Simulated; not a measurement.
# Rb3Mg: the cost of one run

Program: an electronic-structure code. Level of theory: DFT PBE, scalar-relativistic, plane waves, PAW. These are calculated values, not measurements.

1 further run of the same task is left out (it didn't finish).

### 1 The system as given

It takes space group Pm-3n (No. 223, cubic). Conventional cell: a = 7.727 Å, b = 7.727 Å, c = 7.727 Å, α = 90.00°, β = 90.00°, γ = 90.00°. Rb (site symmetry -4m2) is surrounded by 2 Rb at 3.86 Å and 4 Mg at 4.32 Å. Mg (site symmetry m-3) has 12 Rb at 4.32 Å as nearest neighbours.

As a file:

```cif
data_structure
_symmetry_space_group_name_H-M 'Pm-3n'
_symmetry_Int_Tables_number 223
_cell_length_a 7.7272
_cell_length_b 7.7272
_cell_length_c 7.7272
_cell_angle_alpha 90.000
_cell_angle_beta 90.000
_cell_angle_gamma 90.000
_cell_volume 461.40
loop_
_atom_site_label
_atom_site_type_symbol
_atom_site_symmetry_multiplicity
_atom_site_Wyckoff_symbol
_atom_site_fract_x
_atom_site_fract_y
_atom_site_fract_z
_atom_site_occupancy
Rb1 Rb 6 c 0.00000 0.50000 0.25000 1
Mg1 Mg 2 a 0.00000 0.00000 0.00000 1
```

This is candidate A: A15 type (Pm-3n, No. 223).

(A quick probe on a coarse mesh, which set the mesh and smearing, is not shown.)

### 3 Full relaxation (candidate A)

Input file input.yaml:

```yaml
crystal:
  lattice:
    - [7.7272401398, 0.0, 0.0]
    - [0.0, 7.7272401398, 0.0]
    - [0.0, 0.0, 7.7272401398]
  atoms:
    - { symbol: Rb, position: [0.0, 0.5, 0.25] }
    - { symbol: Rb, position: [0.0, 0.5, 0.75] }
    - { symbol: Rb, position: [0.25, 0.0, 0.5] }
    - { symbol: Rb, position: [0.75, 0.0, 0.5] }
    - { symbol: Rb, position: [0.5, 0.75, 0.0] }
    - { symbol: Rb, position: [0.5, 0.25, 0.0] }
    - { symbol: Mg, position: [0.0, 0.0, 0.0] }
    - { symbol: Mg, position: [0.5, 0.5, 0.5] }
basis:
  ecutwfc: 420
kpoints:
  mp_grid: { grid: [6, 6, 6] }
hamiltonian:
  xc: pbe
scf:
  occupations: { method: gaussian, width: 0.1 }
output:
  forces: true
  stress: true
  eigenvalues: true
relax:
  adjacent_minimum: "off"
  f_tol: 0.01
  max_steps: 80
  cell: { stress_tol: 0.05 }
```

Run with:

```
> dft run input.yaml --threads 1 --pin off --max-ram 2560MiB --backend cpu --events-out ev --progress --plain --runs-dir out
```

What time and memory should one allow on 1 thread of Intel Xeon 6975P-C (Granite Rapids), shared host?

About 86 s, with a peak of 0.76 GiB.
